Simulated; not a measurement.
# IrRu3: properties of a relaxed candidate

Aim: for this structure of IrRu3, see whether it has a gap, which orbitals make up the states near it and how charge is shared, tighten the relaxation, test it by its phonons and get its elastic tensor.

Program: an electronic-structure code. Level of theory: DFT PBE, scalar-relativistic, plane waves, PAW. These are calculated values, not measurements.

1 further run of the same task is left out (set aside as unsound or not needed).

**1. The structure to begin with**

The structure is tetragonal, space group I4/mmm (No. 139). The conventional cell has a = 3.824 Å, b = 3.824 Å, c = 7.647 Å, α = 90.00°, β = 90.00°, γ = 90.00°. Ru (site symmetry -4m2) has 8 Ru at 2.70 Å and 4 Ir at 2.70 Å as nearest neighbours. Ru (site symmetry 4/mmm) is surrounded by 8 Ru at 2.70 Å and 4 Ir at 2.70 Å. Around Ir (site symmetry 4/mmm) lie 12 Ru at 2.70 Å.

As a file:

```cif
data_structure
_symmetry_space_group_name_H-M 'P 1'
_symmetry_Int_Tables_number 1
_cell_length_a 4.6827
_cell_length_b 4.6827
_cell_length_c 4.6827
_cell_angle_alpha 131.808
_cell_angle_beta 131.808
_cell_angle_gamma 70.533
_cell_volume 55.90
loop_
_atom_site_label
_atom_site_type_symbol
_atom_site_fract_x
_atom_site_fract_y
_atom_site_fract_z
_atom_site_occupancy
Ru1 Ru 0.75000 0.25000 0.50000 1
Ru2 Ru 0.25000 0.75000 0.50000 1
Ru3 Ru 0.00000 0.00000 0.00000 1
Ir1 Ir 0.50000 0.50000 0.00000 1
```

It is the end of an earlier relaxation with the same method, from a generated guess; it is a trial structure. At a tolerance of 0.05 Å it has space group I4/mmm (No. 139); it has 13.97 Å³/atom, an uncorrected energy of +0.03 eV/atom over the elements.

**2. Static run: bands, density of states and charges**

input.yaml reads:

```yaml
crystal:
  lattice:
    - [-1.9117898, 1.9117898, 3.8232846]
    - [1.9117898, -1.9117898, 3.8232846]
    - [1.9117898, 1.9117898, -3.8232846]
  atoms:
    - { symbol: Ru, position: [0.75, 0.25, 0.5] }
    - { symbol: Ru, position: [0.25, 0.75, 0.5] }
    - { symbol: Ru, position: [0.0, 0.0, 0.0] }
    - { symbol: Ir, position: [0.5, 0.5, 0.0] }
basis:
  ecutwfc: 420
kpoints:
  mp_grid: { grid: [18, 18, 18] }
  band_path:
    path:
      - [[0.0, 0.0, 0.0], [0.0, 0.0, 0.5], [0.25, 0.25, 0.25], [0.0, 0.5, 0.0], [0.0, 0.0, 0.0], [0.5, 0.5, -0.5], [0.31250965, 0.68749035, -0.31250965]]
      - [[-0.31250965, 0.31250965, 0.31250965], [0.0, 0.0, 0.0]]
      - [[0.0, 0.0, 0.5], [-0.12501929, 0.12501929, 0.5]]
      - [[0.5, 0.5, -0.12501929], [0.5, 0.5, -0.5]]
    npoints: 14
hamiltonian:
  xc: pbe
scf:
  occupations: { method: gaussian, width: 0.1 }
  n_extra_bands: 10
output:
  forces: true
  stress: true
  eigenvalues: true
  populations: true
  dos: { projected: true, de: 0.02, nscf_kmesh: { grid: [22, 22, 22] } }
  bader: true
  write_density: true
  write_potential: true
  elf: true
  volumetric_format: npy
```

Run with:

```console
> dft run input.yaml --threads 1 --pin off --max-ram 3072MiB --backend cpu --events-out ev --progress --plain --runs-dir out
```

The log of the run:

```text
Warning: RAYON_NUM_THREADS=1 ignored (pool sized by the plan → 1); use --threads N
scf.n_extra_bands = 10 over 33 filled bands (N_el = 65.0): the run solves 43 bands
Engine: dft, aarch64-unknown-linux-gnu
Pseudopotentials: kind: paw
Pseudopotential: Ru, paw, valence charge 16, recommended cutoff 420 eV (normal), Ru.paw
Pseudopotential: Ir, paw, valence charge 17, recommended cutoff 420 eV (normal), Ir.paw
Functional definition: PBE
  parameter kappa = 0.804
  parameter beta = 0.06672455060314922
  exchange = pbe_x(kappa = kappa, mu = beta*pi^2/3)
  correlation = pbe_c(beta = beta)
Crystal: 4 atoms, lattice volume = 55.896 Å³
Basis set: ecut = 420 eV, 1065 PW (Γ), exchange–correlation on 64×64×64 points (8 copies of the dense FFT grid, shifted against one another)
Bands: 43, of which v1, the nominal top of the filled ones, is band 33 counted from 1 (32 counted from 0)
Symmetry: 16 space group operations
Space group: I4/mmm (ITA 139), of the structure as read, at distance tolerance 3.8e-5 Å
k-points: 480 of 5832
Non-local potential: Ru, projectors of the file, l = 0: 3, l = 1: 2, l = 2: 2, l = 3: 1
Non-local potential: Ir, projectors of the file, l = 0: 3, l = 1: 2, l = 2: 2, l = 3: 1
PAW form: soft (Blöchl's): semilocal exchange-correlation on the pseudo side does not see the compensation charge
PAW one-centre angular grid: Ru, 590 points (default); XC on 64 Gauss nodes
PAW one-centre angular grid: Ir, 590 points (default); XC on 64 Gauss nodes
Initial density: superposition of atomic densities (neutral atoms: chi_scale 0, normalization atom), corrected by the library's trained network
Initial wavefunctions: pseudopotential atomic-orbital guess
Functional: x = pbe(κ = 0.804, μ = 0.2195149727645171), c = pbe(β = 0.06672455060314922)
SCF iter   1: F=—  HF=-29571.286449 eV  |F-HF|=—  |Δ(HF+E_count)|=         —  Δρ=6.72e-3  dr2=2.67e-2  ethr=1.77e-3  ⟨swp⟩=5.6  Hψ=70779  notcnv=0  defer=171
preconditioner: auto → Kerker (q_TF=auto, 2.798 Å⁻¹)  [metal: Δε(μ)=0.001 eV  Ē_g=8.210 eV  σ=0.100 eV  W_gap=0.00  n_scr=14 (ndim 8)  ℏωp=28.5 eV  f_vac=0.000  D(μ)=4.25/eV (n_scr^D=44)]
SCF iter   2: F=—  HF=-29571.288506 eV  |F-HF|=—  |Δ(HF+E_count)|=   2.06e-3  Δρ=3.75e-3  dr2=8.47e-3  ethr=4.11e-5  ⟨swp⟩=2.1  Hψ=32601  notcnv=0  defer=221
SCF iter   3: F=—  HF=-29571.288534 eV  |F-HF|=—  |Δ(HF+E_count)|=   2.75e-5  Δρ=3.87e-4  dr2=8.10e-5  ethr=1.30e-5  ⟨swp⟩=1.1  Hψ=19253  notcnv=0  defer=221
SCF iter   4: F=—  HF=-29571.288501 eV  |F-HF|=—  |Δ(HF+E_count)|=   3.31e-5  Δρ=1.20e-4  dr2=1.46e-5  ethr=1.25e-7  ⟨swp⟩=2.1  Hψ=33766  notcnv=0  defer=221
SCF iter   5: F=—  HF=-29571.288498 eV  |F-HF|=—  |Δ(HF+E_count)|=   2.17e-6  Δρ=3.49e-5  dr2=4.53e-7  ethr=2.25e-8  ⟨swp⟩=2.1  Hψ=24754  notcnv=0  defer=221
SCF iter   6: F=-29571.288498 eV  HF=-29571.288498 eV  |F-HF|=5.50e-9  |Δ(HF+E_count)|=   6.17e-9  Δρ=7.38e-6  dr2=1.99e-8  ethr=1.54e-10  ⟨swp⟩=12.0  Hψ=136182  notcnv=0
SCF 1 converged in 6 iterations: F = -29571.288498 eV  dr2 = 1.99e-8
NSCF: frozen V_eff on 130 k-points
NSCF: frozen V_eff on 834 k-points
SCF converged after 6 iterations
Free energy (F): -29571.288498 eV
Harris-Foulkes:  -29571.288498 eV  (|F-HF|=5.50e-9)
Internal energy: -29571.267294 eV  (E = F + TS)
E sigma→0 (E₀):  -29571.277896 eV
Entropy (-TS):   -0.021204 eV (-5.301 meV/atom)
Fermi energy:    23.474685 eV
--- Per-component energies (eV) ---
  E_band       = -273.462967
  E_kinetic    = 2162.776826
  E_local      = -4913.748459  (includes V_loc(G=0)·N_el)
  E_nonlocal   = 1102.063930
  E_hartree    = 1644.512572
  E_xc         = -839.051920
  E_vxc        = -1017.044018  (∫ρ·V_xc dr)
  E_paw        = -19605.398084  (= ΣΔE_a)
  E_vpaw       = -896.532930  (= ΣTr[D̂ρ^β])
  E_aug_tail   = -0.000464  (compensation charges beyond the density's cutoff)
  E_ewald      = -9122.421695
  E_smearing   = -0.021204  (= −TS)
  E_closure    = 0.000000  (closes the sum)
  Σ components = -29571.288498   (vs F -29571.288498, Δ=0.00e0)
--- Forces (eV/Å), atoms counted from 1 ---
  atom   1  Ru     0.00000000     0.00000000     0.00000000
  atom   2  Ru     0.00000000     0.00000000     0.00000000
  atom   3  Ru     0.00000000     0.00000000     0.00000000
  atom   4  Ir     0.00000000     0.00000000     0.00000000
  max |Σ_I F_I| component: 1.50e-29 eV/Å
--- Stress (GPa, compression-positive) ---
       -0.001913       0.000000       0.000000
        0.000000      -0.001913       0.000000
       -0.000000       0.000000      -0.003989
  P = ⅓ Tr σ = -0.0026 GPa (-0.026 kbar)
--- Band table (eV; the first three rows and the last of 480) ---
  k-point 0: bands = ["-69.0394", "-49.5238", "-49.3716", "-49.3523", "-25.9192", "-25.9090", "-25.9090", "-19.7482", "-19.6475", "-19.6475", "-19.4533", "-19.4533", "-19.3848", "-19.1224", "-19.1224", "-19.1011", "14.7862", "16.9038", "17.3544", "18.1482", "18.5784", "19.5365", "19.5365", "19.9305", "19.9305", "20.6859", "20.7561", "20.7561", "22.4980", "22.8841", "23.1252", "23.1819", "24.9602", "25.4873", "25.5118", "25.5118", "25.5437", "26.6164", "33.1563", "33.1563", "33.3820", "33.8028", "33.8028"]
  k-point 1: bands = ["-69.0394", "-49.5217", "-49.3732", "-49.3529", "-25.9191", "-25.9095", "-25.9085", "-19.7544", "-19.6398", "-19.6326", "-19.4736", "-19.4560", "-19.3654", "-19.1377", "-19.1213", "-19.1031", "14.8733", "16.9674", "17.4169", "18.2050", "18.6282", "19.4578", "19.5950", "19.8172", "19.9902", "20.7131", "20.7336", "20.7794", "22.5198", "22.8933", "23.0756", "23.1830", "24.8168", "24.8522", "25.3459", "25.4168", "25.4726", "27.3884", "32.3327", "32.8227", "33.3524", "33.4173", "34.4681"]
  k-point 2: bands = ["-69.0394", "-49.5153", "-49.3778", "-49.3546", "-25.9188", "-25.9108", "-25.9073", "-19.7692", "-19.6202", "-19.5896", "-19.5103", "-19.4637", "-19.3313", "-19.1812", "-19.1185", "-19.1091", "15.1277", "17.1380", "17.6148", "18.3722", "18.7738", "19.2356", "19.5155", "19.7577", "20.1679", "20.6072", "20.8581", "20.8637", "22.5164", "22.8657", "22.9365", "23.1919", "23.8417", "24.5560", "25.0223", "25.1229", "25.3552", "28.5936", "31.7361", "32.0205", "32.4014", "32.9974", "34.8807"]
  k-point 479: bands = ["-69.0394", "-49.4792", "-49.3979", "-49.3720", "-25.9116", "-25.9116", "-25.9070", "-19.7426", "-19.7426", "-19.4974", "-19.3893", "-19.3719", "-19.2850", "-19.2850", "-19.1872", "-19.1872", "16.7175", "16.8041", "17.1509", "17.3588", "17.3588", "17.8862", "18.5125", "19.0715", "21.5003", "21.9086", "22.4153", "22.4153", "22.6495", "22.6495", "23.8828", "24.0641", "24.9391", "24.9799", "25.4824", "25.5125", "25.5125", "25.5391", "26.6118", "26.6118", "35.5782", "36.1944", "36.3174"]
--- Löwdin populations: 4 sites ---
  site symbol       q [e]
     0     Ru     15.9661
     1     Ru     15.9661
     2     Ru     15.9731
     3     Ir     16.6270
  spilling = 0.007195 (of n_electrons = 65.000000)
--- Bader charges: 4 sites ---
  site symbol  charge [e]  shift [e]
     0     Ru      0.1307     0.0001
     1     Ru      0.1307     0.0001
     2     Ru      0.1158     0.0001
     3     Ir     -0.3772     0.0004
  estimated error of the sums over rays = 5.1e-4 e
```

Wall time 2.5 min (1 thread of Arm Neoverse V2, shared host); peak memory 1.4 GiB.

By site:

```tsv
atom	Löwdin electrons	Bader charge (e)	Bader volume (Å³)
Ru1	15.97	+0.13	13.4
Ru2	15.97	+0.13	13.4
Ru3	15.97	+0.12	13.4
Ir4	16.63	-0.38	15.6
```

The Löwdin counts miss 0.47 of the 65 electrons, which the atomic orbitals do not span, so they are no charges.

From bands.tsv, the levels nearest the Fermi level at the path's corners, in eV from the Fermi level:

```tsv
point	band 29	band 30	band 31	band 32	band 33	band 34	band 35	band 36
Γ	-0.98	-0.59	-0.35	-0.29	1.49	2.01	2.04	2.04
X	-1.59	-1.32	-0.61	-0.39	0.49	0.70	1.49	1.52
P	-1.65	-1.65	-1.64	-1.64	0.71	0.72	0.72	0.80
N	-1.07	-1.04	-0.80	-0.74	-0.68	-0.65	0.88	1.01
Γ	-0.98	-0.59	-0.35	-0.29	1.49	2.01	2.04	2.04
M	-0.82	-0.82	0.41	0.59	1.46	1.50	2.01	2.04
S	-1.13	-0.98	-0.87	-0.78	-0.27	-0.01	0.01	0.86
S0	-1.13	-0.98	-0.87	-0.78	-0.27	-0.01	0.01	0.86
Γ	-0.98	-0.59	-0.35	-0.29	1.49	2.01	2.04	2.04
X	-1.59	-1.32	-0.61	-0.39	0.49	0.70	1.49	1.52
R	-1.11	-0.78	-0.76	-0.63	-0.06	0.07	1.42	1.42
G	-1.11	-0.78	-0.76	-0.63	-0.06	0.07	1.42	1.42
M	-0.82	-0.82	0.41	0.59	1.46	1.50	2.01	2.04
```

Counts of states by energy window (eV from the Fermi level), total and by projection:

```
from  to  total  Ru 5s  Ru 4d  Ir 5d
  -8  -7   0.36   0.22   0.02   0.00
  -7  -6   2.05   0.41   0.91   0.28
  -6  -5   5.55   0.57   3.12   1.72
  -5  -4   4.45   0.19   2.65   1.50
  -4  -3   4.62   0.18   3.10   1.18
  -3  -2   6.64   0.29   4.83   1.30
  -2  -1   4.61   0.19   3.30   0.91
  -1   0   4.63   0.14   3.51   0.82
   0   1   4.06   0.11   3.05   0.79
   1   2   5.18   0.14   3.94   1.00
   2   3   1.05   0.23   0.50   0.13
   3   4   1.01   0.28   0.30   0.09
   4   5   1.00   0.30   0.20   0.06
   5   6   0.93   0.26   0.12   0.04
```

A further 32 or so states lie below the table's range.

The maps below are laid out on this run's own conventional cell (a, b, c = 3.824, 3.824, 7.647 Å).

Density in a lattice plane of the grid's cell (edges 3.82 and 7.65 Å, at 0.000 of the third edge), which holds Ru and Ir.

Ten even steps from ' ' (0.18 e/Å³) to '@' (10.09 e/Å³):
```
%%**::              ::**
::..                  ..
          ..::..        
        ::**%%**::      
        ==%%@@%%==      
        ::**%%**::      
          ..::..        
::..                  ..
##**::              ::**
%%%%==              ==%%
##**::              ::**
::..                  ..
          ..::..        
        ::**%%**::      
        ==%%@@%%==      
        ::**%%**::      
          ..::..        
::..                  ..
%%**::              ::**
@@%%==              ==%%
```
Columns run along the first of these edges and rows up along the second, over one cell in 12 and 20 even steps from the bottom left corner. Atoms in the plane (fractional): Ru at (0.50, 0.75), Ru at (0.50, 0.25), Ru at (0.00, 0.00), Ir at (0.00, 0.50).

ELF in the same plane.

Ten even steps from ' ' (0.14) to '@' (0.67):
```
%%@@##::..........::##@@
##++::::::......::::::++
....::::::++##++::::::..
......::##@@@@@@##::....
......--@@##  ##@@--....
..::....##@@@@@@##....::
::::--::::++##++::::--::
##**----::......::----**
@@@@##--::......::--##@@
::%%@@==::..  ..::==@@%%
@@@@##--::......::--##@@
##**----::......::----**
::::--::::++##++::::--::
..::....##@@@@@@##....::
......--@@##  ##@@--....
......::##@@@@@@##::....
....::::::++##++::::::..
##++::::::......::::::++
%%@@##::..........::##@@
  ##@@--....  ....--@@##
```
Columns run along the first of these edges and rows up along the second, over one cell in 12 and 20 even steps from the bottom left corner. Atoms in the plane (fractional): Ru at (0.50, 0.75), Ru at (0.50, 0.25), Ru at (0.00, 0.00), Ir at (0.00, 0.50).

Both are smooth fields of the valence electrons: close to the nuclei they are not physical.

(Part 1 of 3 ends here.)
